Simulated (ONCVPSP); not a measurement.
# Es, ONCV: a sweep of the debl of the d channel, part 2 of 3

Aim: generate and test one potential in full, then change the debl of the d channel and see what happens to hardness, ghosts and transferability.

ONCVPSP 4.0.1; first potential PW91, scalar-relativistic. The steps go on from the part before.

### 6 Changed: debl of the d channel (Ha) = 0.2

Input file Es.dat:

```
# ATOM AND REFERENCE CONFIGURATION
# atsym  z   nc   nv     iexc    psfile
  Es 99.00   13    4  -109134      upf
#
#   n    l    f
    1    0    2.00
    2    0    2.00
    2    1    6.00
    3    0    2.00
    3    1    6.00
    3    2   10.00
    4    0    2.00
    4    1    6.00
    4    2   10.00
    4    3   14.00
    5    0    2.00
    5    1    6.00
    5    2   10.00
    5    3   11.00
    6    0    2.00
    6    1    6.00
    7    0    2.00
#
# PSEUDOPOTENTIAL AND OPTIMIZATION
# lmax
    3
#
#   l,   rc,      ep,       ncon, nbas, qcut
    0    1.85    0.00    4    9    5.90
    1    2.60    0.00    4    7    4.80
    2    2.75    0.13    3    7    3.20
    3    1.20    0.00    3    7   14.10
#
# LOCAL POTENTIAL
# lloc, lpopt,  rc(5),   dvloc0
    4    2    0.75   -1.00
#
# VANDERBILT-KLEINMAN-BYLANDER PROJECTORs
# l, nproj, debl
    0    2    2.80
    1    3    1.90
    2    2    0.20
    3    3    2.60
#
# MODEL CORE CHARGE
# icmod, fcfact, rcfact
    3    3.50    1.25
#
# LOG DERIVATIVE ANALYSIS
# epsh1, epsh2, depsh
   -4.00    5.00    0.02
#
# OUTPUT GRID
# rlmax, drl
    6.00    0.01
#
# TEST CONFIGURATIONS
# ncnf
    4
# nvcnf
#   n    l    f
    4
    5    3   11.00
    6    0    2.00
    6    1    6.00
    7    0    1.00
#
    4
    5    3   11.00
    6    0    2.00
    6    1    6.00
    7    0    0.00
#
    4
    5    3   10.00
    6    0    2.00
    6    1    6.00
    7    0    0.00
#
    4
    5    3    9.00
    6    0    2.00
    6    1    6.00
    7    0    0.00
#
```

On the command line:

```bash
$ oncvpsp.x < Es.dat > Es.out
```

Output in Es.out (without the consistency checks and plot data):

```text
ONCVPSP  (Optimized Norm-Conservinng Vanderbilt PSeudopotential)
scalar-relativistic version 4.0.1

[... all-electron levels as in step 2 ...]

Begin loop to  construct optimized pseudo wave functions
and semi-local pseudopoentials for all angular momenta

Calculating optimized projector #   1

 for l=   0

    Fraction of norm inside rc  0.911729
    Optimizing pswf for qcut=   5.90 a_B^-1,  ecut=  17.38 Ha
    Residual kinetic energy error=  5.47D-05 Ha

    Energy error per electron        Cutoff
         Ha          eV             Ha
         0.01000     0.27211       11.08
         0.00100     0.02721       14.06
         0.00010     0.00272       16.99
         0.00001     0.00027       59.49

Calculating optimized projector #   2

 for l=   0

    Fraction of norm inside rc  0.040610
    Optimizing pswf for qcut=   5.90 a_B^-1,  ecut=  17.38 Ha
    Residual kinetic energy error=  2.14D-05 Ha

    Energy error per electron        Cutoff
         Ha          eV             Ha
         0.01000     0.27211        8.36
         0.00100     0.02721       12.65
         0.00010     0.00272       15.74
         0.00001     0.00027       21.77

   Wellstate for l =  1  n =  8
     eigenvalue =   0.9966
     asymptotic potential =   1.4966
     half-point radius =  5.0832

   Wellstate for l =  1  n =  9
     eigenvalue =   2.8966
     asymptotic potential =   3.3966
     half-point radius =  4.3754

Calculating optimized projector #   1

 for l=   1

    Fraction of norm inside rc  0.940007
    Optimizing pswf for qcut=   4.80 a_B^-1,  ecut=  11.53 Ha
    Residual kinetic energy error=  2.33D-07 Ha

    Energy error per electron        Cutoff
         Ha          eV             Ha
         0.01000     0.27211        4.97
         0.00100     0.02721        6.53
         0.00010     0.00272        7.90
         0.00001     0.00027        8.86

Calculating optimized projector #   2

 for l=   1

    Fraction of norm inside rc  0.180274
    Optimizing pswf for qcut=   4.80 a_B^-1,  ecut=  11.53 Ha
    Residual kinetic energy error=  3.45D-05 Ha

    Energy error per electron        Cutoff
         Ha          eV             Ha
         0.01000     0.27211        4.56
         0.00100     0.02721        6.09
         0.00010     0.00272        9.34
         0.00001     0.00027       21.64

Calculating optimized projector #   3

 for l=   1

    Fraction of norm inside rc  0.172036
    Optimizing pswf for qcut=   4.80 a_B^-1,  ecut=  11.53 Ha
    Residual kinetic energy error=  3.19D-04 Ha

    Energy error per electron        Cutoff
         Ha          eV             Ha
         0.01000     0.27211        5.79
         0.00100     0.02721        9.09
         0.00010     0.00272       18.81
         0.00001     0.00027       32.28

WARNING wellstate: moderately localized bound state found for n= 6 l=  2
WARNING scattering state with energy  0.05000000
WARNING will be used for the first projector

   Wellstate for l =  2  n =  7
     eigenvalue =   0.0500
     asymptotic potential =   0.5500
     half-point radius = 29.7993

   Wellstate for l =  2  n =  7
     eigenvalue =   0.2500
     asymptotic potential =   0.7500
     half-point radius =  8.6999

Calculating optimized projector #   1

 for l=   2

    Fraction of norm inside rc  0.087777
    Optimizing pswf for qcut=   3.20 a_B^-1,  ecut=   5.11 Ha
    Residual kinetic energy error=  2.67D-04 Ha

    Energy error per electron        Cutoff
         Ha          eV             Ha
         0.01000     0.27211        2.65
         0.00100     0.02721        4.27
         0.00010     0.00272        7.53
         0.00001     0.00027       24.25

Calculating optimized projector #   2

 for l=   2

    Fraction of norm inside rc  0.205249
    Optimizing pswf for qcut=   3.20 a_B^-1,  ecut=   5.11 Ha
    Residual kinetic energy error=  1.04D-03 Ha

    Energy error per electron        Cutoff
         Ha          eV             Ha
         0.01000     0.27211        3.65
         0.00100     0.02721        5.22
         0.00010     0.00272       11.48
         0.00001     0.00027       34.65

   Wellstate for l =  3  n =  7
     eigenvalue =   2.4320
     asymptotic potential =   2.9320
     half-point radius =  3.5858

   Wellstate for l =  3  n =  7
     eigenvalue =   5.0320
     asymptotic potential =   5.5320
     half-point radius =  2.4540

Calculating optimized projector #   1

 for l=   3

    Fraction of norm inside rc  0.631783
    Optimizing pswf for qcut=  14.11 a_B^-1,  ecut=  99.52 Ha
    Residual kinetic energy error=  6.67D-07 Ha

    Energy error per electron        Cutoff
         Ha          eV             Ha
         0.01000     0.27211       61.06
         0.00100     0.02721       73.40
         0.00010     0.00272       82.73
         0.00001     0.00027       90.36

Calculating optimized projector #   2

 for l=   3

    Fraction of norm inside rc  0.055270
    Optimizing pswf for qcut=  14.11 a_B^-1,  ecut=  99.52 Ha
    Residual kinetic energy error=  3.17D-07 Ha

    Energy error per electron        Cutoff
         Ha          eV             Ha
         0.01000     0.27211       53.94
         0.00100     0.02721       68.37
         0.00010     0.00272       79.86
         0.00001     0.00027       88.95

Calculating optimized projector #   3

 for l=   3

    Fraction of norm inside rc  0.077271
    Optimizing pswf for qcut=  14.11 a_B^-1,  ecut=  99.52 Ha
    Residual kinetic energy error=  2.46D-06 Ha

    Energy error per electron        Cutoff
         Ha          eV             Ha
         0.01000     0.27211       61.94
         0.00100     0.02721       75.98
         0.00010     0.00272       86.83
         0.00001     0.00027       94.84

Construct Vanderbilt / Kleinmman-Bylander projectors

B matrix Hermiticity error, ll=   0
   1   2    2.2544E-04

  Orthonormal projector coefficients  2.0804E+01  1.6323E+00

B matrix Hermiticity error, ll=   1
   1   2   -2.0902E-04
   1   3    4.1514E-04
   2   3    1.4296E-04

  Orthonormal projector coefficients  1.7955E+01  2.2347E+00  2.8736E-01

B matrix Hermiticity error, ll=   2
   1   2   -4.3771E-06

  Orthonormal projector coefficients -8.4683E+00  5.5928E+00

B matrix Hermiticity error, ll=   3
   1   2   -5.2231E-04
   1   3   -1.2531E-03
   2   3   -2.6446E-04

  Orthonormal projector coefficients -2.8255E+00 -1.0741E+00  6.2391E-01

Model core correction analysis
  based on d2Exc/dn_idn_j

d2excae - all-electron derivatives

   -1.500507D-02   -1.429518D-02   -1.052741D-02   -1.854113D-03
   -1.429506D-02   -2.106786D-02   -1.642783D-02   -1.160341D-03
   -1.052727D-02   -1.642777D-02   -1.900371D-02   -3.326044D-03
   -1.853673D-03   -1.160167D-03   -3.325129D-03   -2.638575D-02

d2excps - pseudofunction derivatives with no core correction

   -2.584725D-02   -2.132131D-02   -1.482710D-02   -2.347058D-03
   -2.132132D-02   -2.281496D-02   -1.791727D-02   -1.272303D-03
   -1.482706D-02   -1.791724D-02   -1.856933D-02   -3.484849D-03
   -2.346634D-03   -1.272067D-03   -3.483931D-03   -2.641007D-02

rms 2nd derivative error    4.042764E-03

rmatch, rhocmatch    0.9321   17.8021

Teter function model core charge with specified parameters

d2excps - pseudofunction derivatives with core correction

   -1.979721D-02   -1.783787D-02   -1.319563D-02   -2.074676D-03
   -1.783781D-02   -2.077634D-02   -1.675445D-02   -1.129662D-03
   -1.319554D-02   -1.675443D-02   -1.796012D-02   -3.407073D-03
   -2.074241D-03   -1.129485D-03   -3.406154D-03   -2.639838D-02

rms 2nd derivative error    1.996956E-03

Pseudoatom total energy -145.149279

Diagnostic tests using Vanderbilt-Kleinman-Bylander pseudopotentials
  1 or more projectors used as specified by nproj input data

   l    rcore       rmatch      e in        delta e   norm test  slope test

   0   1.8544260   1.9107304  -2.1398103   0.0000010   1.0001954   1.0001937
   0   1.8544260   1.9107304  -0.1489668   0.0000029   1.0000446   1.0000375

   1   2.6079209   2.6871030  -0.9033532   0.0000014   1.0000786   1.0000790
   1   2.6079209   2.6871030   0.9966468   0.0000128   1.0001672   1.0001672
   1   2.6079209   2.6871030   2.8966468   0.0000043   1.0002834   1.0002834

   2   2.7521762   2.8357383   0.0500000  -0.0000683   1.0000663   1.0000663
   2   2.7521762   2.8357383   0.2500000  -0.0000618   1.0000577   1.0000577

   3   1.2054658   1.2420664  -0.1680420  -0.0000390   1.0002731   1.0001654
   3   1.2054658   1.2420664   2.4319580  -0.0001034   1.0007033   1.0007033
   3   1.2054658   1.2420664   5.0319580   0.0000625   1.0008088   1.0008088

 Testing for bound ghosts
   n   l    E NL Schr. Eq   E Basis Diag.   E Cutoff

       0                      -12.606592    101.91  WARNING - GHOST(-)
   1   0       -2.139809       -2.139796    101.91
   2   0       -0.148964       -0.084839    101.91

       1                       -1.181760     44.78  WARNING - GHOST(-)
   2   1       -0.903352       -0.903307     44.78

       2                       -6.400951     34.04  WARNING - GHOST(-)
   3   2       -0.024797       -0.015383     34.04

   4   3       -0.168081       -0.160313    267.35

 Testing for highly-localized positive-energy ghosts
       l    <radius>/rc     E Basis Diag.   E Cutoff

Test configuration 0

   n   l     f        eae           eps        diff
   1   0  2.0000-5122.31799105
   2   0  2.0000 -985.66603812
   2   1  6.0000 -793.90273567
   3   0  2.0000 -254.52373672
   3   1  6.0000 -202.25744699
   3   2 10.0000 -162.38200550
   4   0  2.0000  -67.50855725
   4   1  6.0000  -50.51433935
   4   2 10.0000  -35.32758235
   4   3 14.0000  -19.87007575
   5   0  2.0000  -15.42720693
   5   1  6.0000  -10.00271194
   5   2 10.0000   -4.83334213
   5   3 11.0000   -0.16804200   -0.16808105   -3.90D-05
   6   0  2.0000   -2.13981030   -2.13980926    1.04D-06
   6   1  6.0000   -0.90335320   -0.90335183    1.37D-06
   7   0  2.0000   -0.14896681   -0.14896391    2.90D-06

    Total energies and differences
      AE_ref= -3.38335455D+04  AE_tst= -3.38335455D+04  dif=  0.00D+00
      PS_ref= -1.45149279D+02  PS_tst= -1.45149279D+02  dif= -1.42D-13
      PSP excitation error=  1.42D-13

Test configuration 1

   n   l     f        eae           eps        diff
   1   0  2.0000-5122.56603524
   2   0  2.0000 -985.91315047
   2   1  6.0000 -794.14985971
   3   0  2.0000 -254.77003683
   3   1  6.0000 -202.50374095
   3   2 10.0000 -162.62832037
   4   0  2.0000  -67.75497959
   4   1  6.0000  -50.76078135
   4   2 10.0000  -35.57401622
   4   3 14.0000  -20.11642349
   5   0  2.0000  -15.67374362
   5   1  6.0000  -10.24945716
   5   2 10.0000   -5.08046034
   5   3 11.0000   -0.41577446   -0.41587563   -1.01D-04
   6   0  2.0000   -2.38929280   -2.38919076    1.02D-04
   6   1  6.0000   -1.15230846   -1.15208348    2.25D-04
   7   0  1.0000   -0.34867720   -0.34866676    1.04D-05

    Total energies and differences
      AE_ref= -3.38335455D+04  AE_tst= -3.38332991D+04  dif=  2.46D-01
      PS_ref= -1.45149279D+02  PS_tst= -1.44902664D+02  dif=  2.47D-01
      PSP excitation error= -1.86D-04

Test configuration 2

   n   l     f        eae           eps        diff
   1   0  2.0000-5122.85379106
   2   0  2.0000 -986.19943469
   2   1  6.0000 -794.43615474
   3   0  2.0000 -255.05508115
   3   1  6.0000 -202.78877396
   3   2 10.0000 -162.91338533
   4   0  2.0000  -68.04019330
   4   1  6.0000  -51.04601862
   4   2 10.0000  -35.85923779
   4   3 14.0000  -20.40151611
   5   0  2.0000  -15.95906133
   5   1  6.0000  -10.53504930
   5   2 10.0000   -5.36652675
   5   3 11.0000   -0.70198145   -0.70212655   -1.45D-04
   6   0  2.0000   -2.67792965   -2.67762847    3.01D-04
   6   1  6.0000   -1.43833029   -1.43773329    5.97D-04

    Total energies and differences
      AE_ref= -3.38335455D+04  AE_tst= -3.38328386D+04  dif=  7.07D-01
      PS_ref= -1.45149279D+02  PS_tst= -1.44441927D+02  dif=  7.07D-01
      PSP excitation error= -4.90D-04

Test configuration 3

   n   l     f        eae           eps        diff
   1   0  2.0000-5123.43543475
   2   0  2.0000 -986.78999156
   2   1  6.0000 -795.02633273
   3   0  2.0000 -255.65484577
   3   1  6.0000 -203.38855786
   3   2 10.0000 -163.51292144
   4   0  2.0000  -68.63841199
   4   1  6.0000  -51.64385167
   4   2 10.0000  -36.45706947
   4   3 14.0000  -21.00036334
   5   0  2.0000  -16.55420590
   5   1  6.0000  -11.12647578
   5   2 10.0000   -5.95050280
   5   3 10.0000   -1.24738193   -1.24540239    1.98D-03
   6   0  2.0000   -3.20662023   -3.20662349   -3.26D-06
   6   1  6.0000   -1.92346865   -1.92545597   -1.99D-03

    Total energies and differences
      AE_ref= -3.38335455D+04  AE_tst= -3.38318676D+04  dif=  1.68D+00
      PS_ref= -1.45149279D+02  PS_tst= -1.43473430D+02  dif=  1.68D+00
      PSP excitation error=  2.08D-03

Test configuration 4

psatom: WARNING lschvkbb convergence error n,l,iter=   4   3   3
ea(ii),et,emin,emax -1.680811E-01 -1.848892E-01 -1.848892E-01 -1.848892E-01
run_config: WARNING for fully non-local PS atom, stg. 1
 WARNING no output for configuration 5
```

It took 9 s on 1 thread, shared host.

The projector energies used in the d channel were 0.050, 0.250 Ha; the program set a typed value aside.

1 test gave no usable energy difference (5f9 6s2 6p6 7s0).

The tests as a table, with energies relative to 5f11 6s2 6p6 7s2.

```csv
valence configuration,charge,ΔE all-electron (eV),error AE − PS (meV)
5f11 6s2 6p6 7s1,+1,6.706,-5.1
5f11 6s2 6p6 7s0,+2,19.235,-13
5f10 6s2 6p6 7s0,+3,45.659,+57
```

With this change the loose cutoff stays at 73 Ha, the largest error in the tests that it solved is +57 meV (5f10 6s2 6p6 7s0) and a bound ghost remains (s, p, d).

[end of part 2 of 3]
